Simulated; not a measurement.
## ClHIn, SMILES [Cl][InH]: vertical energies of changing the electron count, step by step

Program: an electronic-structure code through its Python package.

The script reads `clhin.xyz`:
```text
3

Cl   -1.85010    0.53830   -0.96240
In    0.44900    0.32070    0.28340
H     1.39020   -0.92370    0.66580
```

Interactive session:
```pycon
>>> import dft as az
>>> def energy(molecule, charge=0, unpaired=0):
...     calc = molecule.calculation().basis(gaussian="def2-SVPD").correlation("mp2").accuracy("medium")
...     if charge:
...         calc = calc.charge(charge)
...     if unpaired:
...         calc = calc.spin("collinear", total=unpaired)
...     report = calc.run().report
...     if report["published_state_doubts"]:
...         print("  doubts:", report["published_state_doubts"])
...     return report["free_energy_ev"]
...
>>> clhin = az.Crystal.molecule_from_extxyz("clhin.xyz")
>>> parent = energy(clhin, 0, 1)

>>> cation = energy(clhin, 1, 0)
>>> print(f"E(N)   = {parent:.5f} eV")
E(N)   = -17670.63635 eV
>>> print(f"E(N-1) = {cation:.5f} eV  (0 unpaired)")
E(N-1) = -17662.59695 eV  (0 unpaired)
>>> print(f"vertical ionisation energy {cation - parent:.3f} eV")
vertical ionisation energy 8.039 eV
>>> other = energy(clhin, 1, 2)
>>> print(f"to the state with 2 unpaired electrons: {other - parent:.3f} eV")
to the state with 2 unpaired electrons: 10.265 eV
>>> anion = energy(clhin, -1, 0)
>>> print(f"E(N+1) = {anion:.5f} eV  (0 unpaired)")
E(N+1) = -17671.93734 eV  (0 unpaired)
>>> print(f"vertical electron affinity {parent - anion:.3f} eV" + ("" if anion < parent else " (unbound in this basis)"))
vertical electron affinity 1.301 eV
>>> print(f"fundamental gap IP - EA = {cation + anion - 2 * parent:.3f} eV")
fundamental gap IP - EA = 6.738 eV
```

Caveats:
- These settings explore the input space; basis and method may be short of convergence.
- The geometry is a force-field or estimated start, not a minimum of this method, and the basis set is short of its limit. All parts are taken at fixed geometry, without zero-point energy. At an unrelaxed start these energies can be a whole eV from those at the minimum, and a small affinity can change sign.
- def2 sets replace the cores of elements past krypton by effective core potentials.
- The species is open-shell (spin multiplicity 2).
- Only the spin states typed were run; another state of an ion can lie lower, by up to an eV or two.
- The whole script took 9.3 s on 1 thread of Arm Neoverse V1 (shared host), peak memory 0.22 GiB.

(Lines on the test bed's own set-up are left out of the output.)
